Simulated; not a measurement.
# Mn3I: one candidate structure, part 2 of 3

Where does Mn3I go from the start given, A15 type (Pm-3n, No. 223)?

DFT PBE, scalar-relativistic, plane waves, PAW.

### Step 3. Coarse relaxation

File input.yaml:

```yaml
crystal:
  lattice:
    - [5.5297285763, 0.0, 0.0]
    - [0.0, 5.5297285763, 0.0]
    - [0.0, 0.0, 5.5297285763]
  atoms:
    - { symbol: Mn, position: [0.0, 0.5, 0.25], spin: 4.23 }
    - { symbol: Mn, position: [0.0, 0.5, 0.75], spin: 4.23 }
    - { symbol: Mn, position: [0.25, 0.0, 0.5], spin: 4.23 }
    - { symbol: Mn, position: [0.75, 0.0, 0.5], spin: 4.23 }
    - { symbol: Mn, position: [0.5, 0.75, 0.0], spin: 4.23 }
    - { symbol: Mn, position: [0.5, 0.25, 0.0], spin: 4.23 }
    - { symbol: I, position: [0.0, 0.0, 0.0] }
    - { symbol: I, position: [0.5, 0.5, 0.5] }
basis:
  ecutwfc: 420
kpoints:
  mp_grid: { grid: [4, 4, 4] }
hamiltonian:
  xc: pbe
scf:
  occupations: { method: gaussian, width: 0.1 }
  lower_state_search: "off"
output:
  forces: true
  stress: true
  eigenvalues: true
  populations: true
magnetization:
  spin_polarized: true
relax:
  adjacent_minimum: "off"
  f_tol: 0.04
  max_steps: 70
  cell: { stress_tol: 0.4 }
```

Started as:

```bash
$ dft run input.yaml --threads 1 --pin off --max-ram 2560MiB --backend cpu --events-out ev --progress --plain --runs-dir out
```

Standard output:

```text
Warning: RAYON_NUM_THREADS=1 ignored (pool sized by the plan → 1); use --threads N
Engine: dft, aarch64-unknown-linux-gnu
Pseudopotentials: kind: paw
Pseudopotential: Mn, paw, valence charge 15, recommended cutoff 420 eV (normal), Mn.paw
Pseudopotential: I, paw, valence charge 17, recommended cutoff 420 eV (normal), I.paw
Functional definition: PBE
  parameter kappa = 0.804
  parameter beta = 0.06672455060314922
  exchange = pbe_x(kappa = kappa, mu = beta*pi^2/3)
  correlation = pbe_c(beta = beta)
Crystal: 8 atoms, lattice volume = 169.087 Å³
Basis set: ecut = 420 eV, 3287 PW (Γ), exchange–correlation on 80×80×80 points (8 copies of the dense FFT grid, shifted against one another)
Bands: 90, of which v1, the nominal top of the filled ones, is band 62 counted from 1 (61 counted from 0)
Symmetry: 48 space group operations
Space group: Pm-3n (ITA 223), of the structure as read, at distance tolerance 5.5e-5 Å
Magnetic group: BNS 223.104 (UNI 1606), of the structure as read, at distance tolerance 5.5e-5 Å
k-points: 10 of 64
Non-local potential: Mn, projectors of the file, l = 0: 3, l = 1: 2, l = 2: 3, l = 3: 1
Non-local potential: I, projectors of the file, l = 0: 2, l = 1: 2, l = 2: 2, l = 3: 2
PAW form: soft (Blöchl's): semilocal exchange-correlation on the pseudo side does not see the compensation charge
PAW one-centre angular grid: Mn, 590 points (default); XC on 64 Gauss nodes
PAW one-centre angular grid: I, 590 points (default); XC on 64 Gauss nodes
Initial density: superposition of atomic densities (chi_scale 0.1, normalization cell, long waves kept (reshape's long-wave potential 0.00 eV rms))
Starting moments: Σ|m| = 25.38 μB on 6 of 8 sites
Initial wavefunctions: pseudopotential atomic-orbital guess
Functional: x = pbe(κ = 0.804, μ = 0.2195149727645171), c = pbe(β = 0.06672455060314922)
SCF iter   1: F=—  HF=-38435.652883 eV  |F-HF|=—  |Δ(HF+E_count)|=         —  Δρ=1.65e-1 (↑9.58e-2 ↓1.65e-1)  dr2=1.43e2  dr2_m=2.68e0  M=19.082 μB ∫|m|=19.693 μB  β_m=0.30  ethr=3.10e-3  ⟨swp⟩=6.1  Hψ=6148  notcnv=0  defer=25
preconditioner: auto → Kerker (q_TF=auto, 2.591 Å⁻¹)  [metal: Δε(μ)=0.020 eV  Ē_g=7.477 eV  σ=0.100 eV  W_gap=0.11  n_scr=56 (ndim 8)  ℏωp=21.4 eV  f_vac=0.000  D(μ)=17.11/eV (n_scr^D=250)]
spin=Collinear: Kerker preconditioning applied to the charge; magnetization (m = ρ↑ − ρ↓) channel mixes plain (no charge-response kernel on spin).
SCF iter   2: F=—  HF=-38416.101883 eV  |F-HF|=—  |Δ(HF+E_count)|=    1.96e1  Δρ=4.28e-2 (↑2.59e-2 ↓4.28e-2)  dr2=1.79e1  dr2_m=5.79e-1  M=22.268 μB ∫|m|=22.721 μB  β_m=0.30  ethr=3.10e-3  ⟨swp⟩=3.0  Hψ=3938  notcnv=0  defer=235
SCF iter   3: F=—  HF=-38413.147207 eV  |F-HF|=—  |Δ(HF+E_count)|=    2.95e0  Δρ=2.24e-2 (↑2.16e-2 ↓2.24e-2)  dr2=6.45e0  dr2_m=2.42e-1  M=23.100 μB ∫|m|=23.488 μB  β_m=0.30  ethr=3.10e-3  ⟨swp⟩=2.5  Hψ=2438  notcnv=0  defer=225
SCF iter   4: F=—  HF=-38411.347745 eV  |F-HF|=—  |Δ(HF+E_count)|=    1.80e0  Δρ=9.76e-3 (↑8.75e-3 ↓9.76e-3)  dr2=4.19e-1  dr2_m=1.33e-2  M=24.058 μB ∫|m|=24.384 μB  β_m=0.30  ethr=3.10e-3  ⟨swp⟩=4.2  Hψ=3154  notcnv=0  defer=225
Mixer restart at iter 4: flushing history
spin-set hold released at iteration 4 (the charge has settled, or the pull on large starting moments outlasts its swing): the magnetisation degrees of freedom join the quasi-Newton model from the next iteration; the mixer history was flushed
SCF iter   5: F=—  HF=-38411.325954 eV  |F-HF|=—  |Δ(HF+E_count)|=   2.18e-2  Δρ=6.94e-3 (↑6.24e-3 ↓6.94e-3)  dr2=2.24e-1  dr2_m=7.57e-3  M=24.035 μB ∫|m|=24.392 μB  β_m=0.64  ethr=3.38e-4  ⟨swp⟩=1.9  Hψ=2151  notcnv=0  defer=221
SCF iter   6: F=—  HF=-38411.308624 eV  |F-HF|=—  |Δ(HF+E_count)|=   1.73e-2  Δρ=1.75e-3 (↑1.06e-3 ↓1.75e-3)  dr2=1.59e-2  dr2_m=5.00e-4  M=23.966 μB ∫|m|=24.408 μB  β_m=0.82  ethr=1.80e-4  ⟨swp⟩=2.0  Hψ=2858  notcnv=0  defer=221
SCF iter   7: F=—  HF=-38411.310329 eV  |F-HF|=—  |Δ(HF+E_count)|=   1.71e-3  Δρ=1.34e-3 (↑1.34e-3 ↓1.19e-3)  dr2=8.33e-3  dr2_m=8.59e-5  M=23.986 μB ∫|m|=24.437 μB  β_m=0.77  ethr=1.28e-5  ⟨swp⟩=2.6  Hψ=2803  notcnv=0  defer=221
SCF iter   8: F=—  HF=-38411.309101 eV  |F-HF|=—  |Δ(HF+E_count)|=   1.23e-3  Δρ=8.80e-4 (↑8.80e-4 ↓4.97e-4)  dr2=3.01e-3  dr2_m=7.07e-5  M=23.970 μB ∫|m|=24.427 μB  β_m=0.69  ethr=6.72e-6  ⟨swp⟩=2.0  Hψ=2779  notcnv=0  defer=221
SCF iter   9: F=—  HF=-38411.308584 eV  |F-HF|=—  |Δ(HF+E_count)|=   5.17e-4  Δρ=2.92e-4 (↑2.92e-4 ↓1.55e-4)  dr2=3.47e-4  dr2_m=1.47e-5  M=23.978 μB ∫|m|=24.435 μB  β_m=0.81  ethr=2.43e-6  ⟨swp⟩=1.5  Hψ=1862  notcnv=0  defer=221
SCF iter  10: F=—  HF=-38411.308532 eV  |F-HF|=—  |Δ(HF+E_count)|=   5.26e-5  Δρ=7.16e-5 (↑4.99e-5 ↓7.16e-5)  dr2=8.79e-6  dr2_m=3.54e-6  M=23.984 μB ∫|m|=24.439 μB  β_m=0.91  ethr=2.80e-7  ⟨swp⟩=2.0  Hψ=1974  notcnv=0  defer=221
SCF iter  11: F=—  HF=-38411.308521 eV  |F-HF|=—  |Δ(HF+E_count)|=   1.01e-5  Δρ=2.38e-5 (↑2.38e-5 ↓2.08e-5)  dr2=1.97e-6  dr2_m=1.77e-7  M=23.985 μB ∫|m|=24.440 μB  β_m=0.95  ethr=7.09e-9  ⟨swp⟩=2.5  Hψ=2654  notcnv=0  defer=221
iter 12 did not close the SCF: its close was put off until two iterations running show no level that it waits for move by more than its bar (scf_convergence_deferred on its scf_iter line)
SCF iter  12: F=-38411.308522 eV  HF=-38411.308522 eV  |F-HF|=2.26e-8  |Δ(HF+E_count)|=   2.54e-7  Δρ=4.55e-6 (↑2.61e-6 ↓4.55e-6)  dr2=8.38e-8  dr2_m=4.43e-9  M=23.985 μB ∫|m|=24.440 μB  β_m=0.98  ethr=8.06e-11  ⟨swp⟩=11.9  Hψ=10839  notcnv=0
iter 13 did not close the SCF: its close was put off until two iterations running show no level that it waits for move by more than its bar (scf_convergence_deferred on its scf_iter line)
SCF iter  13: F=-38411.308522 eV  HF=-38411.308522 eV  |F-HF|=1.51e-8  |Δ(HF+E_count)|=   2.55e-9  Δρ=2.07e-6 (↑1.92e-6 ↓2.07e-6)  dr2=2.43e-8  dr2_m=2.34e-10  M=23.985 μB ∫|m|=24.440 μB  β_m=0.99  ethr=6.76e-11  ⟨swp⟩=2.0  Hψ=5069  notcnv=0
SCF iter  14: F=-38411.308522 eV  HF=-38411.308522 eV  |F-HF|=8.00e-11  |Δ(HF+E_count)|=   3.34e-9  Δρ=5.13e-7 (↑2.53e-7 ↓5.13e-7)  dr2=3.46e-10  dr2_m=1.03e-10  M=23.985 μB ∫|m|=24.440 μB  ethr=1.96e-11  ⟨swp⟩=1.6  Hψ=4109  notcnv=0
SCF 1 converged in 14 iterations: F = -38411.308522 eV  dr2 = 3.46e-10
relax step   1: F+E_penalty+E_count = -38411.30852174 eV  Δ(F+E_penalty+E_count) = +0.000e0 eV  max|allowed force component| = 7.879e-17 eV/Å  Δτ_max = 0.0000 Å  P = -5.691 GPa  Ω = 169.087 Å³  (14 SCF iters, dr2 threshold 1.00e-7 eV, accepted)
[... 17 lines left out ...]
relax step   2: F+E_penalty+E_count = -38412.02843078 eV  Δ(F+E_penalty+E_count) = -7.199e-1 eV  max|allowed force component| = 5.894e-17 eV/Å  Δτ_max = 0.0000 Å  P = -2.771 GPa  Ω = 145.407 Å³  energy of the carried Pulay correction = +6.788e-3 eV  (8 SCF iters, dr2 threshold 8.00e-7 eV, accepted)
[... 16 lines left out ...]
relax step   3: F+E_penalty+E_count = -38412.13345483 eV  Δ(F+E_penalty+E_count) = -1.050e-1 eV  max|allowed force component| = 4.344e-17 eV/Å  Δτ_max = 0.0000 Å  P = -1.098 GPa  Ω = 128.407 Å³  energy of the carried Pulay correction = +1.233e-2 eV  (10 SCF iters, dr2 threshold 8.00e-7 eV, accepted)
[... 15 lines left out ...]
relax step   4: F+E_penalty+E_count = -38412.16582704 eV  Δ(F+E_penalty+E_count) = -3.237e-2 eV  max|allowed force component| = 4.590e-17 eV/Å  Δτ_max = 0.0000 Å  P = +0.783 GPa  Ω = 119.272 Å³  energy of the carried Pulay correction = +1.558e-2 eV  (9 SCF iters, dr2 threshold 8.00e-7 eV, accepted)
[... 14 lines left out ...]
relax step   5: F+E_penalty+E_count = -38412.17035042 eV  Δ(F+E_penalty+E_count) = -4.523e-3 eV  max|allowed force component| = 2.920e-17 eV/Å  Δτ_max = 0.0000 Å  P = -0.145 GPa  Ω = 122.912 Å³  energy of the carried Pulay correction = +1.426e-2 eV  (8 SCF iters, dr2 threshold 8.00e-7 eV, accepted)
[... 13 lines left out ...]
relax step   6: F+E_penalty+E_count = -38412.15716828 eV  Δ(F+E_penalty+E_count) = +1.318e-2 eV  max|allowed force component| = 3.007e-17 eV/Å  Δτ_max = 0.0000 Å  P = -0.171 GPa  Ω = 122.912 Å³  stress off target by 1.71e-1 GPa  SCF on the basis re-selected at this cell (its energy is not comparable with the rows above)  (7 SCF iters)
basis re-selected at this cell: Δ(F+E_penalty+E_count) = +1.318e-2 eV, ΔP = -0.026 GPa vs the last step (what re-selecting the basis moved, of the pressure what is left beyond the Pulay correction that the steps carried, after the strain that the cell walked since its last selection, with what the two solves' SCF thresholds leave and, on support functions, any second-order correction that the steps lacked; it is no measure of the basis error at this ecutwfc). The dense FFT grid was sized anew with the basis: this SCF ran on 36×36×36 points, the steps before it on 40×40×40, so part of this shift can come from that change (see relax.cell in the input reference). This SCF's stress stands 1.71e-1 GPa from its target on what of the cell is left free (relax.cell.stress_tol is 4.00e-1 GPa) and its largest allowed force component is 3.01e-17 eV/Å (relax.f_tol is 4.00e-2 eV/Å): within both
SCF converged after 7 iterations
Magnetization: 17.1035 μB (70.5518 up, 53.4482 down)
Absolute magnetization: 17.7066 μB (∫|ρ↑−ρ↓|, with the PAW one-centre terms)
Spin contamination: 0.3580 ħ² per cell (⟨S²⟩ above its minimum at these occupations)
Per-site moments (μB) at R_I (Å): [(2.778717785707229, 1.0254761020892478), (2.778717785707229, 1.0254761020892478), (2.77871778570723, 1.0254761020892478), (2.77871778570723, 1.0254761020892478), (2.7787177857072294, 1.0254761020892478), (2.77871778570723, 1.0254761020892478), (-0.019535709219561038, 1.146517136786536), (-0.01953570921956045, 1.146517136786536)]
Free energy (F): -38412.157168 eV
Harris-Foulkes:  -38412.157168 eV  (|F-HF|=1.45e-9)
Internal energy: -38412.118892 eV  (E = F + TS)
E sigma→0 (E₀):  -38412.138030 eV
Entropy (-TS):   -0.038277 eV (-4.785 meV/atom)
Fermi energy:    16.977520 eV
--- Per-component energies (eV) ---
  E_band       = -1709.053126
  E_kinetic    = 2223.368462
  E_local      = -13512.771675  (includes V_loc(G=0)·N_el)
  E_nonlocal   = 1301.704561
  E_hartree    = 6038.654697
  E_xc         = -937.268285
  E_vxc        = -1129.609953  (∫ρ·V_xc dr)
  E_paw        = -17459.670759  (= ΣΔE_a)
  E_vpaw       = -2669.059879  (= ΣTr[D̂ρ^β])
  E_aug_tail   = -0.000170  (compensation charges beyond the density's cutoff)
  E_ewald      = -16066.135722
  E_smearing   = -0.038277  (= −TS)
  E_closure    = 0.000000  (closes the sum)
  Σ components = -38412.157168   (vs F -38412.157168, Δ=0.00e0)
--- Forces (eV/Å), atoms counted from 1 ---
  atom   1  Mn     0.00000000    -0.00000000     0.00000000
  atom   2  Mn    -0.00000000     0.00000000    -0.00000000
  atom   3  Mn     0.00000000    -0.00000000     0.00000000
  atom   4  Mn     0.00000000     0.00000000    -0.00000000
  atom   5  Mn     0.00000000     0.00000000    -0.00000000
  atom   6  Mn    -0.00000000    -0.00000000     0.00000000
  atom   7  I      0.00000000     0.00000000    -0.00000000
  atom   8  I     -0.00000000    -0.00000000    -0.00000000
  max |Σ_I F_I| component: 1.88e-17 eV/Å
--- Stress (GPa, compression-positive) ---
       -0.171116       0.000000       0.000000
        0.000000      -0.171116       0.000000
        0.000000       0.000000      -0.171116
  P = ⅓ Tr σ = -0.1711 GPa (-1.711 kbar)
--- Band table (eV; the first three rows and the last of 20) ---
  k-point 0 ↑: bands = ["-63.1638", "-63.1533", "-63.1533", "-63.1082", "-63.1082", "-63.1082", "-32.0162", "-32.0162", "-32.0134", "-32.0134", "-32.0134", "-31.9881", "-31.9550", "-31.9550", "-31.9550", "-31.9537", "-31.9537", "-31.9537", "-31.9361", "-31.9361", "-31.9361", "-31.6238", "-31.6238", "-31.6238", "-30.9320", "-30.9320", "-30.9273", "-30.9273", "-30.9248", "-30.9248", "-30.9248", "-30.9237", "-30.9237", "-30.9237", "0.6515", "1.4479", "9.6946", "9.6946", "9.6946", "10.6032", "10.6032", "10.6032", "12.9995", "12.9995", "13.4077", "13.6843", "13.6843", "13.6843", "14.2445", "14.4838", "14.4838", "14.4838", "14.8687", "14.8687", "15.1126", "15.7559", "15.7559", "15.7559", "16.1282", "16.2771", "16.2771", "16.3761", "16.3761", "16.3761", "16.4139", "16.4139", "16.4139", "16.4919", "16.4919", "17.2644", "17.2644", "17.2644", "17.2753", "17.2753", "17.2753", "21.1901", "21.1901", "21.1901", "21.3403", "21.3403", "23.6908", "23.6908", "23.6908", "24.1693", "24.1693", "24.1693", "24.6470", "24.6470", "24.6470", "24.8771"]
[... 3 lines left out ...]
--- Relaxed structure (5 steps of the walk, 5 accepted, 1 SCFs on fresh bases) ---
  F+E_penalty+E_count = -38412.15716828 eV   max|allowed force component| = 3.007e-17 eV/Å   (the final SCF, on the basis selected at the relaxed cell)
  cell:  # Å, volume = 122.9121 Å³
    - [4.97200534346302, -7.23828670765536e-33, 1.861732279574328e-33]
    - [-5.6975427521455725e-33, 4.97200534346302, 5.135813185032629e-34]
    - [2.2469182684517754e-33, 5.135813185032629e-34, 4.97200534346302]
  atoms:
    - { symbol: Mn, position: [-1.2059080769216566e-34, 0.5, 0.25] }
    - { symbol: Mn, position: [9.418588209492495e-35, 0.5, 0.75] }
    - { symbol: Mn, position: [0.25, 1.7104813760651587e-34, 0.5] }
    - { symbol: Mn, position: [0.75, -2.5124927271810114e-34, 0.5] }
    - { symbol: Mn, position: [0.5, 0.75, 1.0811394181850164e-34] }
    - { symbol: Mn, position: [0.5, 0.25, 5.006618782199071e-35] }
    - { symbol: I, position: [-1.0450012900866029e-33, -8.399918151565425e-35, 1.2335147724258583e-35] }
    - { symbol: I, position: [0.5, 0.5, 0.5] }
--- Löwdin populations: 8 sites ---
  site symbol       q [e]    m [muB]
     0     Mn     14.8147     2.9283
     1     Mn     14.8147     2.9283
     2     Mn     14.8147     2.9283
     3     Mn     14.8147     2.9283
     4     Mn     14.8147     2.9283
     5     Mn     14.8147     2.9283
     6      I     16.5686    -0.0220
     7      I     16.5686    -0.0220
  spilling = 0.015923 (of n_electrons = 124.000000)
```

Wall time 2.3 min (1 thread of Arm Neoverse V2, shared host); peak memory 0.62 GiB.

Step by step:

```
step  E - E(step 1) (eV/cell)  largest force component (eV/Å)  pressure (GPa)  volume (Å³)
   1                   0.0000                          0.0000           -5.69       169.09
   2                  -0.7199                          0.0000           -2.77       145.41
   3                  -0.8249                          0.0000           -1.10       128.41
   4                  -0.8573                          0.0000            0.78       119.27
   5                  -0.8618                          0.0000           -0.15       122.91
   6                  -0.8486                          0.0000           -0.17       122.91
```

Step 1 is the start. Step 6 repeats the geometry before it on a plane-wave basis chosen anew for that cell, so its energy need not be comparable with the rows above.

|  | before | after | change |
| --- | --- | --- | --- |
| a (Å) | 5.530 | 4.972 | -10.1 % |
| b (Å) | 5.530 | 4.972 | -10.1 % |
| c (Å) | 5.530 | 4.972 | -10.1 % |
| volume (Å³/atom) | 21.14 | 15.36 | -27.3 % |
| shortest distance (Å) | 2.765 | 2.486 | -10.1 % |
| space group (0.01 Å) | Pm-3n | Pm-3n | same |

The run keeps the 48 symmetry operations of the start, so it could not have lowered the symmetry.

Per atom:

```tsv
atom	moment in the atom's sphere (μB)	Löwdin electrons
Mn1	2.78	14.81
Mn2	2.78	14.81
Mn3	2.78	14.81
Mn4	2.78	14.81
Mn5	2.78	14.81
Mn6	2.78	14.81
I7	-0.02	16.57
I8	-0.02	16.57
```

The Löwdin counts miss 1.97 of the 124 electrons, which the atomic orbitals do not span, so they are no charges.

(Part 2 of 3 ends here.)
